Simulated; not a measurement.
# RbH3O2: one candidate structure

Aim: relax RbH3O2 from this start, CsAu3S2 type (P-3m1, No. 164), and see where it ends.

Program: an electronic-structure code. Level of theory: DFT PBE, scalar-relativistic, plane waves, PAW. These are calculated values, not measurements.

### 1 The structure to begin with

The structure is trigonal, space group P-3m1 (No. 164). Conventional cell: a = 4.702 Å, b = 4.702 Å, c = 3.858 Å, α = 90.00°, β = 90.00°, γ = 120.00°. Rb (site symmetry -3m) has 6 O at 2.83 Å and 12 H at 3.04 Å as nearest neighbours. H (site symmetry 2/m) has 2 O at 1.77 Å as nearest neighbours. Around O (site symmetry 3m) lie 3 H at 1.77 Å.

Coordinates:

```cif
data_structure
_symmetry_space_group_name_H-M 'P-3m1'
_symmetry_Int_Tables_number 164
_cell_length_a 4.7021
_cell_length_b 4.7021
_cell_length_c 3.8577
_cell_angle_alpha 90.000
_cell_angle_beta 90.000
_cell_angle_gamma 120.000
_cell_volume 73.86
loop_
_atom_site_label
_atom_site_type_symbol
_atom_site_symmetry_multiplicity
_atom_site_Wyckoff_symbol
_atom_site_fract_x
_atom_site_fract_y
_atom_site_fract_z
_atom_site_occupancy
Rb1 Rb 1 b 0.00000 0.00000 0.50000 1
H1 H 3 e 0.50000 0.00000 0.00000 1
O1 O 2 d 0.66667 0.33333 0.29300 1
```

### 2 A first look at the start

input.yaml

```yaml
crystal:
  lattice:
    - [4.7020907932, 0.0, 0.0]
    - [-2.3510453966, 4.0721300778, 0.0]
    - [0.0, 0.0, 3.8576582785]
  atoms:
    - { symbol: Rb, position: [0.0, 0.0, 0.5] }
    - { symbol: H, position: [0.5, 0.0, 0.0] }
    - { symbol: H, position: [0.0, 0.5, 0.0] }
    - { symbol: H, position: [0.5, 0.5, 0.0] }
    - { symbol: O, position: [0.6666666667, 0.3333333333, 0.293] }
    - { symbol: O, position: [0.3333333333, 0.6666666667, 0.707] }
basis:
  ecutwfc: 420
kpoints:
  mp_grid: { grid: [6, 6, 6] }
hamiltonian:
  xc: pbe
scf:
  occupations: { method: gaussian, width: 0.1 }
  lower_state_search: "off"
output:
  forces: true
  stress: true
  eigenvalues: true
```

Command:

```sh
> dft run input.yaml --threads 1 --pin off --max-ram 2560MiB --backend cpu --events-out ev --progress --plain --runs-dir out
```

Output, shortened:

```text
[...]
SCF converged after 6 iterations
Free energy (F): -4444.544390 eV
[...]
E sigma→0 (E₀):  -4444.544390 eV
Fermi energy:    2.249348 eV
[...]
--- Forces (eV/Å), atoms counted from 1 ---
  atom   1  Rb     0.00000000     0.00000000     0.00000000
  atom   2  H      0.00000000     0.00000000     0.00000000
  atom   3  H      0.00000000    -0.00000000     0.00000000
  atom   4  H     -0.00000000     0.00000000     0.00000000
  atom   5  O      0.00000000    -0.00000000    -5.30762879
  atom   6  O      0.00000000     0.00000000     5.30762879
[...]
--- Stress (GPa, compression-positive) ---
      -12.928099       0.000000       0.000000
        0.000000     -12.928099       0.000000
        0.000000       0.000000     -19.491487
  P = ⅓ Tr σ = -15.1159 GPa (-151.159 kbar)
--- Band table (eV; the first three rows and the last of 34) ---
  k-point 0: bands = ["-22.4929", "-14.2281", "-13.6757", "-6.5793", "-6.5793", "-6.4959", "-1.3329", "-1.2012", "-1.2012", "1.2243", "1.3453", "1.3453", "3.1256", "6.1065", "6.1065", "9.4880", "11.0083"]
[...]
```

Wall time 2.6 s (1 thread of Arm Neoverse V1, shared host); peak memory 0.31 GiB.

From the probe: pressure -15.1 GPa, largest force 5.31 eV/Å, gap on this mesh 1.76 eV. Stress or forces are large, so a loose relaxation on a coarse mesh comes first.

### 3 Coarse relaxation

input.yaml: that of step 2 with these lines changed.

```diff
@@ -15,3 +15,3 @@
 kpoints:
-  mp_grid: { grid: [6, 6, 6] }
+  mp_grid: { grid: [6, 6, 4] }
 hamiltonian:
@@ -25 +25,6 @@
   eigenvalues: true
+relax:
+  adjacent_minimum: "off"
+  f_tol: 0.04
+  max_steps: 70
+  cell: { stress_tol: 0.4 }
```

Command:

```sh
> dft run input.yaml --threads 1 --pin off --max-ram 2560MiB --backend cpu --events-out ev --progress --plain --runs-dir out
```

Output:

```text
Warning: RAYON_NUM_THREADS=1 ignored (pool sized by the plan → 1); use --threads N
Engine: dft, aarch64-unknown-linux-gnu
Pseudopotentials: kind: paw
Pseudopotential: Rb, paw, valence charge 9, recommended cutoff 420 eV (normal), Rb.paw
Pseudopotential: H, paw, valence charge 1, recommended cutoff 420 eV (normal), H.paw
Pseudopotential: O, paw, valence charge 6, recommended cutoff 420 eV (normal), O.paw
Functional definition: PBE
  parameter kappa = 0.804
  parameter beta = 0.06672455060314922
  exchange = pbe_x(kappa = kappa, mu = beta*pi^2/3)
  correlation = pbe_c(beta = beta)
Crystal: 6 atoms, lattice volume = 73.865 Å³
Basis set: ecut = 420 eV, 1423 PW (Γ), exchange–correlation on 64×64×54 points (8 copies of the dense FFT grid, shifted against one another)
Bands: 18, of which v1, the nominal top of the filled ones, is band 12 counted from 1 (11 counted from 0)
Symmetry: 12 space group operations
Space group: P-3m1 (ITA 164), of the structure as read, at distance tolerance 4.2e-5 Å
k-points: 24 of 144
Non-local potential: Rb, projectors of the file, l = 0: 3, l = 1: 2, l = 2: 2
Non-local potential: H, projectors of the file, l = 0: 2, l = 1: 1
Non-local potential: O, projectors of the file, l = 0: 2, l = 1: 2, l = 2: 1
PAW form: soft (Blöchl's): semilocal exchange-correlation on the pseudo side does not see the compensation charge
PAW one-centre angular grid: Rb, 110 points (default); XC on 64 Gauss nodes
PAW one-centre angular grid: H, 110 points (default); XC on 64 Gauss nodes
PAW one-centre angular grid: O, 110 points (default); XC on 64 Gauss nodes
Initial density: superposition of atomic densities (neutral atoms: chi_scale 0, normalization atom), corrected by the library's trained network
Initial wavefunctions: pseudopotential atomic-orbital guess
Functional: x = pbe(κ = 0.804, μ = 0.2195149727645171), c = pbe(β = 0.06672455060314922)
SCF iter   1: F=—  HF=-4444.540163 eV  |F-HF|=—  |Δ(HF+E_count)|=         —  Δρ=3.96e-3  dr2=6.16e-3  ethr=1.77e-3  ⟨swp⟩=8.0  Hψ=2461  notcnv=0
preconditioner: auto → Resta (q_TF=auto, 2.262 Å⁻¹)  ε∞=3.7  [insulator: Δε(μ)=1.759 eV  Ē_g=12.365 eV  σ=0.100 eV  W_gap=1.00  n_scr=20 (ndim 8)  ℏωp=20.3 eV  f_vac=0.000  D(μ)=0.00/eV (n_scr^D=0)  ε∞_Penn≈3.7]
SCF iter   2: F=—  HF=-4444.543286 eV  |F-HF|=—  |Δ(HF+E_count)|=   3.12e-3  Δρ=2.01e-3  dr2=1.78e-3  ethr=2.57e-5  ⟨swp⟩=2.1  Hψ=759  notcnv=0
SCF iter   3: F=—  HF=-4444.544483 eV  |F-HF|=—  |Δ(HF+E_count)|=   1.20e-3  Δρ=2.45e-4  dr2=3.30e-5  ethr=7.42e-6  ⟨swp⟩=2.9  Hψ=667  notcnv=0
SCF iter   4: F=—  HF=-4444.544434 eV  |F-HF|=—  |Δ(HF+E_count)|=   4.85e-5  Δρ=4.05e-5  dr2=1.16e-6  ethr=1.37e-7  ⟨swp⟩=2.8  Hψ=651  notcnv=0
SCF iter   5: F=—  HF=-4444.544435 eV  |F-HF|=—  |Δ(HF+E_count)|=   5.95e-7  Δρ=8.69e-6  dr2=1.12e-7  ethr=4.84e-9  ⟨swp⟩=2.9  Hψ=678  notcnv=0
SCF iter   6: F=-4444.544435 eV  HF=-4444.544435 eV  |F-HF|=3.19e-9  |Δ(HF+E_count)|=   2.18e-8  Δρ=2.74e-6  dr2=7.93e-9  ethr=4.17e-10  ⟨swp⟩=8.1  Hψ=2011  notcnv=0
SCF 1 converged in 6 iterations: F = -4444.544435 eV  dr2 = 7.93e-9
relax step   1: F+E_penalty+E_count = -4444.54443505 eV  Δ(F+E_penalty+E_count) = +0.000e0 eV  max|allowed force component| = 5.307e0 eV/Å  Δτ_max = 0.0000 Å  P = -15.115 GPa  Ω = 73.865 Å³  (6 SCF iters, dr2 threshold 1.00e-7 eV, accepted)
Crystal: 6 atoms, lattice volume = 70.938 Å³
Basis set: ecut = 420 eV, 1387 PW (Γ), exchange–correlation on 64×64×54 points (8 copies of the dense FFT grid, shifted against one another)
Initial density: handed on by an earlier stage of this run
Initial wavefunctions: those handed on with the density
iter 1 solved again at ethr=1.07e-3 eV; its pass at ethr=3.10e-3 eV (dr2=2.58e-1 eV) is discarded
SCF iter   1: F=—  HF=-4446.862623 eV  |F-HF|=—  |Δ(HF+E_count)|=         —  Δρ=2.77e-2  dr2=2.57e-1  ethr=1.07e-3  ⟨swp⟩=1.0  Hψ=2712  notcnv=0
preconditioner: auto → Resta (q_TF=auto, 2.277 Å⁻¹)  ε∞=3.5  [insulator: Δε(μ)=2.779 eV  Ē_g=13.204 eV  σ=0.100 eV  W_gap=1.00  n_scr=20 (ndim 8)  ℏωp=20.7 eV  f_vac=0.000  D(μ)=0.00/eV (n_scr^D=0)  ε∞_Penn≈3.5]
SCF iter   2: F=—  HF=-4446.804475 eV  |F-HF|=—  |Δ(HF+E_count)|=   5.81e-2  Δρ=1.07e-2  dr2=3.38e-2  ethr=1.07e-3  ⟨swp⟩=2.9  Hψ=787  notcnv=0
SCF iter   3: F=—  HF=-4446.800821 eV  |F-HF|=—  |Δ(HF+E_count)|=   3.65e-3  Δρ=1.77e-3  dr2=1.08e-3  ethr=1.41e-4  ⟨swp⟩=2.0  Hψ=647  notcnv=0
SCF iter   4: F=—  HF=-4446.801277 eV  |F-HF|=—  |Δ(HF+E_count)|=   4.56e-4  Δρ=2.03e-4  dr2=3.58e-5  ethr=4.50e-6  ⟨swp⟩=2.0  Hψ=881  notcnv=0
SCF iter   5: F=—  HF=-4446.801303 eV  |F-HF|=—  |Δ(HF+E_count)|=   2.58e-5  Δρ=5.39e-5  dr2=2.54e-6  ethr=1.49e-7  ⟨swp⟩=2.5  Hψ=655  notcnv=0
SCF iter   6: F=-4446.801304 eV  HF=-4446.801303 eV  |F-HF|=5.37e-8  |Δ(HF+E_count)|=   8.48e-7  Δρ=8.50e-6  dr2=5.28e-8  ethr=2.50e-9  ⟨swp⟩=9.0  Hψ=2345  notcnv=0
SCF 2 converged in 6 iterations: F = -4446.801304 eV  dr2 = 5.28e-8
relax step   2: F+E_penalty+E_count = -4446.80130352 eV  Δ(F+E_penalty+E_count) = -2.257e0 eV  max|allowed force component| = 4.758e0 eV/Å  Δτ_max = 0.1950 Å  P = -15.609 GPa  Ω = 70.938 Å³  energy of the carried Pulay correction = +6.721e-3 eV  (6 SCF iters, dr2 threshold 6.00e-7 eV, accepted)
Crystal: 6 atoms, lattice volume = 67.161 Å³
Basis set: ecut = 420 eV, 1303 PW (Γ), exchange–correlation on 64×64×54 points (8 copies of the dense FFT grid, shifted against one another)
iter 1 solved again at ethr=1.15e-3 eV; its pass at ethr=3.10e-3 eV (dr2=2.76e-1 eV) is discarded
SCF iter   1: F=—  HF=-4448.913444 eV  |F-HF|=—  |Δ(HF+E_count)|=         —  Δρ=2.91e-2  dr2=2.78e-1  ethr=1.15e-3  ⟨swp⟩=1.0  Hψ=2725  notcnv=0
preconditioner: auto → none  [insulator: Δε(μ)=3.689 eV  Ē_g=14.212 eV  σ=0.100 eV  W_gap=1.00  n_scr=8 (ndim 8)  ℏωp=21.3 eV  f_vac=0.000  D(μ)=0.00/eV (n_scr^D=0)  ε∞_Penn≈3.2]
SCF iter   2: F=—  HF=-4448.840028 eV  |F-HF|=—  |Δ(HF+E_count)|=   7.34e-2  Δρ=8.59e-3  dr2=1.81e-2  ethr=1.15e-3  ⟨swp⟩=2.0  Hψ=653  notcnv=0
SCF iter   3: F=—  HF=-4448.839250 eV  |F-HF|=—  |Δ(HF+E_count)|=   7.79e-4  Δρ=1.81e-3  dr2=5.84e-4  ethr=7.55e-5  ⟨swp⟩=2.2  Hψ=754  notcnv=0
SCF iter   4: F=—  HF=-4448.839741 eV  |F-HF|=—  |Δ(HF+E_count)|=   4.91e-4  Δρ=1.44e-4  dr2=4.24e-6  ethr=2.43e-6  ⟨swp⟩=2.8  Hψ=605  notcnv=0
iter 5 did not close the SCF: its close was put off for the readings that it lacked (scf_convergence_deferred on its scf_iter line)
SCF iter   5: F=-4448.839744 eV  HF=-4448.839744 eV  |F-HF|=4.84e-8  |Δ(HF+E_count)|=   2.96e-6  Δρ=1.74e-5  dr2=1.70e-7  ethr=1.76e-8  ⟨swp⟩=2.3  Hψ=658  notcnv=0
SCF iter   6: F=-4448.839744 eV  HF=-4448.839744 eV  |F-HF|=4.37e-11  |Δ(HF+E_count)|=   5.91e-9  Δρ=3.13e-6  dr2=5.13e-9  ethr=7.07e-10  ⟨swp⟩=7.4  Hψ=2144  notcnv=0
SCF 3 converged in 6 iterations: F = -4448.839744 eV  dr2 = 5.13e-9
relax step   3: F+E_penalty+E_count = -4448.83974409 eV  Δ(F+E_penalty+E_count) = -2.038e0 eV  max|allowed force component| = 3.773e0 eV/Å  Δτ_max = 0.1950 Å  P = -14.122 GPa  Ω = 67.161 Å³  energy of the carried Pulay correction = +1.581e-2 eV  (6 SCF iters, dr2 threshold 6.00e-7 eV, accepted)
[... from here on, the SCF cycles and remarks between the steps are left out ...]
relax step   4: F+E_penalty+E_count = -4450.47587724 eV  Δ(F+E_penalty+E_count) = -1.636e0 eV  max|allowed force component| = 2.375e0 eV/Å  Δτ_max = 0.1949 Å  P = -9.751 GPa  Ω = 63.025 Å³  energy of the carried Pulay correction = +2.634e-2 eV  (6 SCF iters, dr2 threshold 6.00e-7 eV, accepted)
relax step   5: F+E_penalty+E_count = -4451.46033289 eV  Δ(F+E_penalty+E_count) = -9.845e-1 eV  max|allowed force component| = 7.373e-1 eV/Å  Δτ_max = 0.1935 Å  P = -0.956 GPa  Ω = 59.037 Å³  energy of the carried Pulay correction = +3.711e-2 eV  (6 SCF iters, dr2 threshold 6.00e-7 eV, accepted)
relax step   6: F+E_penalty+E_count = -4451.60497374 eV  Δ(F+E_penalty+E_count) = -1.446e-1 eV  max|allowed force component| = 1.604e-2 eV/Å  Δτ_max = 0.1167 Å  P = +3.534 GPa  Ω = 58.603 Å³  energy of the carried Pulay correction = +3.833e-2 eV  (6 SCF iters, dr2 threshold 6.00e-7 eV, accepted)
relax step   7: F+E_penalty+E_count = -4451.65775647 eV  Δ(F+E_penalty+E_count) = -5.278e-2 eV  max|allowed force component| = 2.749e-2 eV/Å  Δτ_max = 0.0467 Å  P = +0.652 GPa  Ω = 62.179 Å³  energy of the carried Pulay correction = +2.857e-2 eV  (6 SCF iters, dr2 threshold 6.00e-7 eV, accepted)
relax step   8: F+E_penalty+E_count = -4451.66455040 eV  Δ(F+E_penalty+E_count) = -6.794e-3 eV  max|allowed force component| = 6.563e-2 eV/Å  Δτ_max = 0.0118 Å  P = +0.043 GPa  Ω = 63.533 Å³  energy of the carried Pulay correction = +2.501e-2 eV  (5 SCF iters, dr2 threshold 6.00e-7 eV, accepted)
relax step   9: F+E_penalty+E_count = -4451.67154041 eV  Δ(F+E_penalty+E_count) = -6.990e-3 eV  max|allowed force component| = 3.941e-2 eV/Å  Δτ_max = 0.0353 Å  P = -0.256 GPa  Ω = 63.770 Å³  energy of the carried Pulay correction = +2.439e-2 eV  (5 SCF iters, dr2 threshold 6.00e-7 eV, accepted)
relax step  10: F+E_penalty+E_count = -4451.67231729 eV  Δ(F+E_penalty+E_count) = -7.769e-4 eV  max|allowed force component| = 1.758e-1 eV/Å  Δτ_max = 0.0977 Å  P = -0.661 GPa  Ω = 63.313 Å³  energy of the carried Pulay correction = +2.558e-2 eV  (6 SCF iters, dr2 threshold 6.00e-7 eV, rejected (line search))
relax step  11: F+E_penalty+E_count = -4451.67796885 eV  Δ(F+E_penalty+E_count) = -6.428e-3 eV  max|allowed force component| = 1.275e-2 eV/Å  Δτ_max = 0.0413 Å  P = -0.026 GPa  Ω = 63.462 Å³  energy of the carried Pulay correction = +2.520e-2 eV  (7 SCF iters, accepted)
relax step  12: F+E_penalty+E_count = -4451.69215894 eV  Δ(F+E_penalty+E_count) = -1.419e-2 eV  max|allowed force component| = 1.211e-2 eV/Å  Δτ_max = 0.0000 Å  P = +0.220 GPa  Ω = 63.462 Å³  stress off target by 1.33e0 GPa  SCF on the basis re-selected at this cell (its energy is not comparable with the rows above)  (5 SCF iters)
relax step  13: F+E_penalty+E_count = -4451.70102378 eV  Δ(F+E_penalty+E_count) = -8.865e-3 eV  max|allowed force component| = 6.070e-3 eV/Å  Δτ_max = 0.0323 Å  P = +0.275 GPa  Ω = 63.780 Å³  energy of the carried Pulay correction = -1.830e-3 eV  (5 SCF iters, dr2 threshold 6.00e-7 eV, accepted)
relax step  14: F+E_penalty+E_count = -4451.69687054 eV  Δ(F+E_penalty+E_count) = +4.153e-3 eV  max|allowed force component| = 4.948e-3 eV/Å  Δτ_max = 0.0224 Å  P = -0.408 GPa  Ω = 64.998 Å³  energy of the carried Pulay correction = -6.342e-3 eV  (5 SCF iters, dr2 threshold 6.00e-7 eV, accepted)
relax step  15: F+E_penalty+E_count = -4451.70155008 eV  Δ(F+E_penalty+E_count) = -4.680e-3 eV  max|allowed force component| = 1.472e-2 eV/Å  Δτ_max = 0.0026 Å  P = +0.009 GPa  Ω = 64.228 Å³  energy of the carried Pulay correction = -3.757e-3 eV  (5 SCF iters, dr2 threshold 6.00e-7 eV, accepted)
relax step  16: F+E_penalty+E_count = -4451.70821053 eV  Δ(F+E_penalty+E_count) = -6.660e-3 eV  max|allowed force component| = 1.579e-2 eV/Å  Δτ_max = 0.0000 Å  P = +0.142 GPa  Ω = 64.228 Å³  stress off target by 4.59e-1 GPa  SCF on the basis re-selected at this cell (its energy is not comparable with the rows above)  (5 SCF iters)
relax step  17: F+E_penalty+E_count = -4451.70796544 eV  Δ(F+E_penalty+E_count) = +2.451e-4 eV  max|allowed force component| = 7.960e-4 eV/Å  Δτ_max = 0.0024 Å  P = +0.063 GPa  Ω = 64.558 Å³  energy of the carried Pulay correction = -1.166e-3 eV  (4 SCF iters, dr2 threshold 5.27e-7 eV, accepted)
iter 1 solved again at ethr=4.08e-7 eV; its pass at ethr=3.10e-3 eV (dr2=9.80e-5 eV) is discarded
SCF iter   1: F=—  HF=-4451.709069 eV  |F-HF|=—  |Δ(HF+E_count)|=         —  Δρ=1.13e-4  dr2=6.60e-7  ethr=4.08e-7  ⟨swp⟩=3.3  Hψ=3704  notcnv=0
preconditioner: auto → Resta (q_TF=auto, 2.313 Å⁻¹)  ε∞=2.9  [insulator: Δε(μ)=4.127 eV  Ē_g=15.724 eV  σ=0.100 eV  W_gap=1.00  n_scr=20 (ndim 8)  ℏωp=21.7 eV  f_vac=0.067  D(μ)=0.00/eV (n_scr^D=0)  ε∞_Penn≈2.9]
SCF iter   2: F=—  HF=-4451.709217 eV  |F-HF|=—  |Δ(HF+E_count)|=   1.47e-4  Δρ=5.69e-5  dr2=1.96e-7  ethr=2.75e-9  ⟨swp⟩=2.7  Hψ=747  notcnv=0
SCF iter   3: F=—  HF=-4451.709262 eV  |F-HF|=—  |Δ(HF+E_count)|=   4.53e-5  Δρ=1.29e-5  dr2=4.05e-8  ethr=8.17e-10  ⟨swp⟩=2.0  Hψ=678  notcnv=0
SCF iter   4: F=-4451.709263 eV  HF=-4451.709263 eV  |F-HF|=2.29e-8  |Δ(HF+E_count)|=   9.84e-7  Δρ=1.85e-6  dr2=2.64e-9  ethr=1.60e-11  ⟨swp⟩=4.8  Hψ=2200  notcnv=0
SCF 18 converged in 4 iterations: F = -4451.709263 eV  dr2 = 2.64e-9
relax step  18: F+E_penalty+E_count = -4451.70926300 eV  Δ(F+E_penalty+E_count) = -1.298e-3 eV  max|allowed force component| = 5.812e-4 eV/Å  Δτ_max = 0.0000 Å  P = +0.073 GPa  Ω = 64.558 Å³  stress off target by 1.72e-1 GPa  SCF on the basis re-selected at this cell (its energy is not comparable with the rows above)  (4 SCF iters)
basis re-selected at this cell: Δ(F+E_penalty+E_count) = -1.298e-3 eV, ΔP = +0.009 GPa vs the last step (what re-selecting the basis moved, of the pressure what is left beyond the Pulay correction that the steps carried, after the strain that the cell walked since its last selection, with what the two solves' SCF thresholds leave and, on support functions, any second-order correction that the steps lacked; it is no measure of the basis error at this ecutwfc). This SCF's stress stands 1.72e-1 GPa from its target on what of the cell is left free (relax.cell.stress_tol is 4.00e-1 GPa) and its largest allowed force component is 5.81e-4 eV/Å (relax.f_tol is 4.00e-2 eV/Å): within both
SCF converged after 4 iterations
Free energy (F): -4451.709263 eV
Harris-Foulkes:  -4451.709263 eV  (|F-HF|=2.29e-8)
Internal energy: -4451.709263 eV  (E = F + TS)
E sigma→0 (E₀):  -4451.709263 eV
Fermi energy:    5.410029 eV
--- Per-component energies (eV) ---
  E_band       = -127.759295
  E_kinetic    = 585.354573
  E_local      = -1408.646138  (includes V_loc(G=0)·N_el)
  E_nonlocal   = 273.468138
  E_hartree    = 447.261817
  E_xc         = -306.621893
  E_vxc        = -362.144860  (∫ρ·V_xc dr)
  E_paw        = -2935.743619  (= ΣΔE_a)
  E_vpaw       = -110.316958  (= ΣTr[D̂ρ^β])
  E_aug_tail   = 0.002337  (compensation charges beyond the density's cutoff)
  E_ewald      = -1106.784478
  E_smearing   = -0.000000  (= −TS)
  E_closure    = 0.000000  (closes the sum)
  Σ components = -4451.709263   (vs F -4451.709263, Δ=0.00e0)
--- Forces (eV/Å), atoms counted from 1 ---
  atom   1  Rb    -0.00000000     0.00000000     0.00000000
  atom   2  H      0.00000000     0.00000000    -0.00000000
  atom   3  H      0.00000000     0.00000000     0.00000000
  atom   4  H      0.00000000     0.00000000    -0.00000000
  atom   5  O      0.00000000     0.00000000     0.00058122
  atom   6  O      0.00000000    -0.00000000    -0.00058122
  max |Σ_I F_I| component: 1.08e-19 eV/Å
--- Stress (GPa, compression-positive) ---
        0.023149       0.000000      -0.000000
        0.000000       0.023149       0.000000
        0.000000       0.000000       0.171604
  P = ⅓ Tr σ = 0.0726 GPa (0.726 kbar)
--- Band table (eV; the first three rows and the last of 24) ---
  k-point 0: bands = ["-21.8702", "-15.2348", "-12.0822", "-5.9491", "-5.7563", "-5.7563", "-2.9631", "-2.9631", "1.8604", "2.2230", "2.5308", "2.5308", "7.4723", "9.6404", "12.0998", "12.0998", "13.4285", "13.4285"]
  k-point 1: bands = ["-21.8618", "-15.2631", "-12.0707", "-5.9340", "-5.7451", "-5.7451", "-2.9433", "-2.9433", "1.4176", "2.2833", "2.4443", "2.4443", "8.3995", "10.1737", "11.7019", "11.7019", "13.3440", "13.3440"]
  k-point 2: bands = ["-21.8533", "-15.2914", "-12.0594", "-5.9179", "-5.7337", "-5.7337", "-2.9234", "-2.9234", "1.0838", "2.2823", "2.3587", "2.3587", "9.5662", "10.7666", "11.3580", "11.3580", "13.3348", "13.3348"]
  k-point 23: bands = ["-21.8024", "-13.9072", "-13.9072", "-6.2347", "-6.1231", "-6.1231", "-3.0944", "-0.5757", "-0.5757", "2.5481", "2.5481", "3.2426", "11.4184", "11.4184", "12.6141", "12.6141", "12.7365", "13.4228"]
--- Relaxed structure (15 steps of the walk, 14 accepted, 3 SCFs on fresh bases) ---
  F+E_penalty+E_count = -4451.70926300 eV   max|allowed force component| = 5.812e-4 eV/Å   (the final SCF, on the basis selected at the relaxed cell)
  cell:  # Å, volume = 64.5582 Å³
    - [4.083243872240979, -1.0431964683684164e-32, -4.136813581460964e-34]
    - [-2.0416219361204897, 3.5361929232078295, 8.586975813503201e-33]
    - [-3.393897281234207e-34, 7.938768423060878e-33, 4.47105797868073]
  atoms:
    - { symbol: Rb, position: [-4.9901502753428765e-34, -1.6832561924989247e-34, 0.5] }
    - { symbol: H, position: [0.5, 2.1102284949864577e-34, 2.248415166326412e-18] }
    - { symbol: H, position: [-2.3369678555143064e-51, 0.5, 2.2484151663264122e-18] }
    - { symbol: H, position: [0.5, 0.5, 2.2484151663264122e-18] }
    - { symbol: O, position: [0.6666666666666667, 0.3333333333333333, 0.07977539636873292] }
    - { symbol: O, position: [0.3333333333333333, 0.6666666666666667, 0.9202246036312672] }
```

It took 44 s on 1 thread of Arm Neoverse V1, shared host; peak memory 0.3 GiB.

The steps of the relaxation:

```
step  E - E(step 1) (eV/cell)  largest force component (eV/Å)  pressure (GPa)  volume (Å³)
   1                   0.0000                          5.3072          -15.12        73.86
   2                  -2.2569                          4.7584          -15.61        70.94
   3                  -4.2953                          3.7728          -14.12        67.16
   4                  -5.9314                          2.3753           -9.75        63.02
   5                  -6.9159                          0.7373           -0.96        59.04
   6                  -7.0605                          0.0160            3.53        58.60
   7                  -7.1133                          0.0275            0.65        62.18
   8                  -7.1201                          0.0656            0.04        63.53
   9                  -7.1271                          0.0394           -0.26        63.77
  10                  -7.1279                          0.1758           -0.66        63.31
  11                  -7.1335                          0.0128           -0.03        63.46
  12                  -7.1477                          0.0121            0.22        63.46
  13                  -7.1566                          0.0061            0.27        63.78
  14                  -7.1524                          0.0049           -0.41        65.00
  15                  -7.1571                          0.0147            0.01        64.23
  16                  -7.1638                          0.0158            0.14        64.23
  17                  -7.1635                          0.0008            0.06        64.56
  18                  -7.1648                          0.0006            0.07        64.56
```

Step 1 is the start. Steps 12, 16, 18 each repeat the geometry before them on a plane-wave basis chosen anew, so the energy can jump there without any move. Step 10 was tried and not accepted. The walk judges its steps with a correction for the finite basis (Pulay term) that this column leaves out, so accepted steps can climb here and lower ones be refused.

|  | before | after | change |
| --- | --- | --- | --- |
| a (Å) | 4.702 | 4.083 | -13.2 % |
| b (Å) | 4.702 | 4.083 | -13.2 % |
| c (Å) | 3.858 | 4.471 | +15.9 % |
| volume (Å³/atom) | 12.31 | 10.76 | -12.6 % |
| shortest distance (Å) | 1.766 | 1.232 | -30.3 % |
| space group (0.01 Å) | P-3m1 | P-3m1 | same |

Forces and stress were held to the start's 12 operations: a distortion of lower symmetry was not tested.

[end of part 1 of 2]
